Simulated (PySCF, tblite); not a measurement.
# C₅H₇AlS: geometry, infrared bands and NMR shifts

What infrared bands and NMR shifts should C₅H₇AlS (`[AlH2][CH2]c1cccs1`) show?

The runs use tblite 0.8.0 and PySCF 2.14.0, with density-fitted response routines of our own; the level of theory stands in each step. All values are computed, except where a source is named. Atoms count from 0, in the outputs and in this text.

## Step 1: The molecule as given

14 atoms, charge 0, multiplicity 1; geometry from: force field or distance geometry start.

Bonds of the start (Å): Al0–C1 1.99, C1–C2 1.50, C2–C3 1.37, C3–C4 1.39, C4–C5 1.40, C5–S6 1.68, S6–C2 1.69, Al0–H7 1.60, Al0–H8 1.60, C1–H9 1.10, C1–H10 1.12, C3–H11 1.10, C4–H12 1.08, C5–H13 1.09.

## Step 2: Relaxing the molecule with GFN2-xTB

Job settings and geometry (Å):

```
{"job": {"kind": "relax", "xc": "GFN2-xTB", "basis": "xTB"}, "charge": 0, "multiplicity": 1}
Al    -2.535200     0.386400     0.503500
C     -1.326900    -0.947900    -0.340300
C      0.053300    -0.377400    -0.502700
C      1.053000    -0.357900     0.439600
C      2.207500     0.299000     0.028300
C      2.102800     0.824800    -1.264200
S      0.580200     0.465800    -1.867200
H     -1.984100     1.843600     0.885400
H     -4.062300     0.006600     0.795500
H     -1.739000    -1.250800    -1.312700
H     -1.276100    -1.852700     0.318200
H      0.954100    -0.823300     1.427100
H      3.088700     0.404800     0.644200
H      2.883400     1.378500    -1.781900
```

Run with:

```bash
> OMP_NUM_THREADS=1 python probes_run.py task.json out
```

One launch serves the whole session: the jobs run in the order shown.

The log of the run:

```text
step      E/eV     max force
  0    -504.57545    2.510
  1    -504.72868    0.768
  2    -504.75139    0.439
  3    -504.76281    0.284
  4    -504.77430    0.265
  5    -504.77885    0.265
  6    -504.78260    0.157
  7    -504.78548    0.182
  8    -504.78825    0.176
  9    -504.79056    0.178
 10    -504.79247    0.137
 11    -504.79363    0.092
 12    -504.79424    0.066
 13    -504.79471    0.061
 14    -504.79525    0.064
 15    -504.79578    0.062
 16    -504.79617    0.054
 17    -504.79643    0.060
 18    -504.79671    0.066
 19    -504.79712    0.065
 20    -504.79763    0.068
 21    -504.79818    0.069
 22    -504.79876    0.075
 23    -504.79936    0.066
 24    -504.79995    0.073
 25    -504.80047    0.071
 26    -504.80093    0.058
 27    -504.80144    0.060
 28    -504.80210    0.073
 29    -504.80289    0.079
 30    -504.80370    0.090
 31    -504.80445    0.074
 32    -504.80522    0.073
 33    -504.80617    0.095
 34    -504.80745    0.109
 35    -504.80913    0.125
 36    -504.81126    0.121
 37    -504.81385    0.164
 38    -504.81693    0.170
 39    -504.82020    0.147
 40    -504.82295    0.128
 41    -504.82482    0.112
 42    -504.82604    0.101
 43    -504.82648    0.152
 44    -504.82793    0.124
 45    -504.82921    0.083
 46    -504.83054    0.071
 47    -504.83159    0.064
 48    -504.83232    0.067
 49    -504.83300    0.067
 50    -504.83384    0.064
 51    -504.83483    0.063
 52    -504.83570    0.065
 53    -504.83630    0.054
 54    -504.83664    0.041
 55    -504.83686    0.030
 56    -504.83706    0.029
 57    -504.83723    0.029
 58    -504.83742    0.038
 59    -504.83766    0.040
 60    -504.83798    0.044
 61    -504.83837    0.051
 62    -504.83879    0.054
 63    -504.83936    0.062
 64    -504.84026    0.073
 65    -504.84199    0.093
 66    -504.84454    0.158
 67    -504.84761    0.193
 68    -504.85136    0.218
 69    -504.85500    0.163
 70    -504.85464    0.383
 71    -504.86092    0.155
 72    -504.86483    0.143
 73    -504.87211    0.199
 74    -504.87784    0.279
 75    -504.88619    0.298
 76    -504.89514    0.306
 77    -504.90575    0.366
 78    -504.93202    0.264
 79    -504.94242    0.395
 80    -504.95088    0.199
 81    -504.95438    0.112
 82    -504.95560    0.197
 83    -504.95878    0.091
 84    -504.96005    0.094
 85    -504.96192    0.109
 86    -504.96455    0.115
 87    -504.96635    0.119
 88    -504.96933    0.119
 89    -504.97234    0.128
 90    -504.97684    0.140
 91    -504.98252    0.169
 92    -504.98837    0.188
 93    -504.99393    0.162
 94    -504.99947    0.172
 95    -505.00486    0.185
 96    -505.01084    0.214
 97    -505.01499    0.180
 98    -505.01813    0.151
 99    -505.02014    0.117
100    -505.02250    0.127
101    -505.02465    0.141
102    -505.02738    0.086
103    -505.02910    0.100
104    -505.03093    0.111
105    -505.03304    0.128
106    -505.03582    0.117
107    -505.03879    0.110
108    -505.04130    0.105
109    -505.04278    0.110
110    -505.04387    0.104
111    -505.04501    0.090
112    -505.04633    0.082
113    -505.04784    0.085
114    -505.04932    0.098
115    -505.05048    0.086
116    -505.05116    0.069
117    -505.05157    0.057
118    -505.05190    0.057
119    -505.05221    0.044
120    -505.05253    0.038
121    -505.05268    0.033
122    -505.05284    0.033
123    -505.05294    0.025
124    -505.05299    0.011
125    -505.05300    0.008
```

Relaxation path: (not every step is listed)

```tsv
step	energy from step 0 (eV)	largest force (eV/Å)
0	0.0000	2.5100
1	-0.1532	0.7684
2	-0.1759	0.4389
3	-0.1874	0.2842
4	-0.1988	0.2649
5	-0.2034	0.2654
6	-0.2072	0.1569
7	-0.2100	0.1819
8	-0.2128	0.1765
19	-0.2217	0.0651
30	-0.2283	0.0904
41	-0.2494	0.1125
52	-0.2602	0.0648
63	-0.2639	0.0616
74	-0.3024	0.2786
85	-0.3865	0.1091
96	-0.4354	0.2144
107	-0.4633	0.1096
118	-0.4764	0.0574
120	-0.4771	0.0381
121	-0.4772	0.0330
122	-0.4774	0.0330
123	-0.4775	0.0254
124	-0.4775	0.0106
125	-0.4776	0.0079
```

Distances of close pairs at the start and the end, largest changes first:

```tsv
bond	before (Å)	after (Å)	change (Å)
Al0–S6	3.916	2.592	-1.324
Al0–C2	2.880	2.359	-0.521
C2–S6	1.688	1.751	+0.063
C5–S6	1.677	1.739	+0.062
Al0–H7	1.604	1.549	-0.055
Al0–H8	1.600	1.547	-0.054
C4–C5	1.399	1.350	-0.049
Al0–C1	1.988	2.030	+0.042
```

The final coordinates are the input of the step that follows.

## Step 3: Vibrational analysis with GFN2-xTB

Job settings and geometry (Å):

```
{"job": {"kind": "ir", "xc": "GFN2-xTB", "basis": "xTB"}, "charge": 0, "multiplicity": 1}
Al    -2.029531     0.567552     0.187057
C     -1.364774    -1.329110    -0.097040
C     -0.065779    -0.637708    -0.318900
C      1.087512    -0.640004     0.401977
C      2.005861     0.366510     0.001991
C      1.529077     1.162590    -0.978607
S     -0.055845     0.663607    -1.490240
H     -1.412150     1.417401     1.325901
H     -3.006634     1.227265    -0.814296
H     -1.721695    -1.785567    -1.030373
H     -1.245316    -2.127703     0.640083
H      1.298024    -1.359411     1.174017
H      2.975409     0.492772     0.450553
H      2.005162     1.981335    -1.479266
```

The log of the run:

```text
mode    cm-1     km/mol
  1      55.3      0.35
  2     156.5      2.44
  3     253.5      7.21
  4     277.4      3.43
  5     298.7     10.33
  6     370.0      3.73
  7     443.4      6.33
  8     506.3      9.83
  9     524.3      2.61
 10     547.2    130.22
 11     575.3    228.90
 12     591.4     14.46
 13     677.7     28.34
 14     713.7      3.16
 15     722.5      9.64
 16     755.6    315.55
 17     791.1     14.55
 18     820.8     44.03
 19     842.7      0.37
 20    1003.8     17.79
 21    1044.5     94.36
 22    1064.6      1.03
 23    1071.2     10.29
 24    1136.7     18.33
 25    1191.9      3.30
 26    1322.9      5.87
 27    1413.1      6.78
 28    1487.3     63.67
 29    1567.5     15.19
 30    1762.6    185.99
 31    1777.6    310.43
 32    2879.8     15.91
 33    2950.1     10.47
 34    3119.2     12.08
 35    3128.0     18.35
 36    3166.1      2.74
```

Which atoms move in the most intense modes:

```tsv
cm⁻¹	km/mol	atoms
547	130.2	H7 24 %, H9 18 %, C1 17 %, H8 16 %
575	228.9	H8 35 %, H7 28 %, Al0 11 %
756	315.6	H7 42 %, H8 40 %
821	44.0	C5 54 %, S6 13 %, H13 11 %
1044	94.4	H9 47 %, C1 23 %, H10 12 %
1487	63.7	C4 34 %, C5 25 %, C2 22 %, C3 14 %
1763	186.0	H7 95 %
1778	310.4	H8 94 %
```

## Step 4: Nuclear shieldings: PBE0/pcSseg-1

Settings changed since step 3:

```diff
@@ -1,2 +1,2 @@
-{"job": {"kind": "ir", "xc": "GFN2-xTB", "basis": "xTB"}, "charge": 0, "multiplicity": 1}
+{"job": {"kind": "nmr", "xc": "PBE0", "basis": "pcSseg-1"}, "charge": 0, "multiplicity": 1}
 Al    -2.029531     0.567552     0.187057
```

Method: GIAO PBE0/pcSseg-1 NMR shielding, non-relativistic, gas phase.

The log of the run:

```text
coarse grid: 13024 points
cycle   1  E = -834.6994186359  dE =  1.132e+00  |g| = 4.014e-01  |ddm| = 3.736e+00
cycle   2  E = -834.6728904074  dE =  2.653e-02  |g| = 5.053e-01  |ddm| = 8.951e-01
cycle   3  E = -834.7408484835  dE = -6.796e-02  |g| = 9.196e-02  |ddm| = 6.332e-01
cycle   4  E = -834.7430661130  dE = -2.218e-03  |g| = 3.873e-02  |ddm| = 1.583e-01
cycle   5  E = -834.7434436233  dE = -3.775e-04  |g| = 8.599e-03  |ddm| = 4.004e-02
cycle   6  E = -834.7434606457  dE = -1.702e-05  |g| = 3.955e-03  |ddm| = 1.434e-02
cycle   7  E = -834.7434645536  dE = -3.908e-06  |g| = 1.197e-03  |ddm| = 5.025e-03
final grid: 117280 points
cycle   8  E = -834.7877420845  dE = -1.785e-05  |g| = 9.209e-03  |ddm| = 3.311e-02
cycle   9  E = -834.7877125052  dE =  2.958e-05  |g| = 1.381e-02  |ddm| = 2.440e-02
cycle  10  E = -834.7877635646  dE = -5.106e-05  |g| = 1.790e-03  |ddm| = 1.657e-02
cycle  11  E = -834.7877644145  dE = -8.500e-07  |g| = 3.427e-04  |ddm| = 2.049e-03
cycle  12  E = -834.7877644450  dE = -3.049e-08  |g| = 9.614e-05  |ddm| = 5.266e-04
cycle  13  E = -834.7877644470  dE = -1.996e-09  |g| = 5.065e-05  |ddm| = 1.780e-04
cycle  14  E = -834.7877644477  dE = -6.439e-10  |g| = 1.260e-05  |ddm| = 5.482e-05
converged SCF energy = -834.7877644477

GIAO shielding tensors (ppm)
atom      isotropic    diamagn.    paramagn.     s11        s22        s33       span
  0 Al     428.911     793.676    -364.764    355.885    381.936    548.913    193.028
  1 C      164.935     248.688     -83.753    140.029    166.173    188.604     48.576
  2 C       35.734     267.043    -231.309    -42.319     32.443    117.077    159.395
  3 C       59.866     250.858    -190.992    -16.109     59.165    136.541    152.650
  4 C       45.001     253.933    -208.933    -43.885     31.266    147.621    191.506
  5 C       59.673     261.071    -201.398    -16.620     60.967    134.673    151.293
  6 S      326.337    1058.802    -732.465    182.980    305.017    491.013    308.032
  7 H       28.518      29.061      -0.544     24.200     27.120     34.232     10.032
  8 H       27.285      28.708      -1.423     23.429     25.565     32.860      9.431
  9 H       29.309      28.764       0.545     24.270     27.104     36.554     12.284
 10 H       28.739      30.121      -1.382     23.603     27.278     35.335     11.732
 11 H       24.935      32.485      -7.550     21.549     24.632     28.624      7.075
 12 H       24.255      30.320      -6.065     21.809     24.347     26.609      4.800
 13 H       25.042      31.234      -6.191     21.635     24.672     28.819      7.184
```

Run time: 20 s. Hardware: 1 thread of Arm Neoverse V2, shared host; peak memory 0.75 GiB.

Shifts follow as δ = σ(reference) − σ, with reference shieldings (ppm) from runs at the same level and on the same kind of geometry: 1H TMS 31.72, 13C TMS 186.9, 33S CS2 504, 27Al AlH4- 490.0. The references are single molecules in the gas phase. Shifts against hydride references such as AlH4− lie on their own scale. Atoms listed in one row are averaged.

```tsv
atoms	environment	σ (ppm)	δ (ppm)
C2	substituted aromatic carbon next to the ring sulfur	35.7	151.2
C4	aromatic CH	45.0	141.9
C5	aromatic CH next to the ring sulfur	59.7	127.3
C3	aromatic CH	59.9	127.1
C1	sp3 CH2 bonded to Al, on an aromatic ring	164.9	22.0
H12	hydrogen on an aromatic CH	24.25	7.46
H11	hydrogen on an aromatic CH	24.94	6.78
H13	hydrogen on an aromatic CH next to the ring sulfur	25.04	6.67
H7, H8		27.90	3.82
H9, H10	hydrogen on an sp3 CH2 bonded to Al, on an aromatic ring	29.02	2.69
Al0		428.9	61.1
S6		326	177
```

The run also stored atomic charges by several schemes (e):

```tsv
atoms	Mulliken	IAO	Hirshfeld	ESP fit
Al0	0.73	0.63	0.37	0.80
C1	-0.36	-0.59	-0.22	-0.78
C2	-0.48	-0.12	-0.02	0.11
C3	0.01	-0.21	-0.07	-0.14
C4	-0.03	-0.16	-0.05	-0.22
C5	-0.25	-0.33	-0.08	-0.27
S6	0.20	0.37	0.17	0.06
```

Mayer bond orders: Al0–C1 0.73, C1–C2 1.00, C2–C3 1.53, C3–C4 1.26, C4–C5 1.61, C5–S6 1.09, S6–C2 1.06.

Ring of atoms C2, C3, C4, C5, S6: NICS(0) -10.9, NICS(1) -9.8, NICS(1)zz -23.3 ppm (means of both faces).

## Step 5: Results

```
                                                              quantity                                 value
                             strongest single infrared mode (GFN2-xTB)                  756 cm⁻¹, 316 km/mol
                                          zero-point energy (GFN2-xTB)                         58.6 kcal/mol
                                13C shifts against TMS (PBE0/pcSseg-1)  151.2, 141.9, 127.3, 127.1, 22.0 ppm
1H shifts against TMS (PBE0/pcSseg-1, means over atoms taken as alike)      7.46, 6.78, 6.67, 3.82, 2.69 ppm
                             27Al shifts against AlH4- (PBE0/pcSseg-1)                              61.1 ppm
                                33S shifts against CS2 (PBE0/pcSseg-1)                               177 ppm
```

In words: Over 125 steps the energy fell by 0.478 eV; of the close pairs, Al0–S6 changed most, 3.916 to 2.592 Å. No mode is imaginary among the 36: a minimum at this level. The strongest single mode, at 756 cm⁻¹, moves mainly H7 and H8. GFN2-xTB is a fitted tight-binding method: band positions and strengths are rough. Its intensities can rank the bands wrongly. At PBE0/pcSseg-1: The largest span, 308 ppm, is at S6, where the paramagnetic term is -732 ppm. NICS(1)zz of -23 ppm above the planar ring from C2 marks a diatropic (aromatic) ring current.
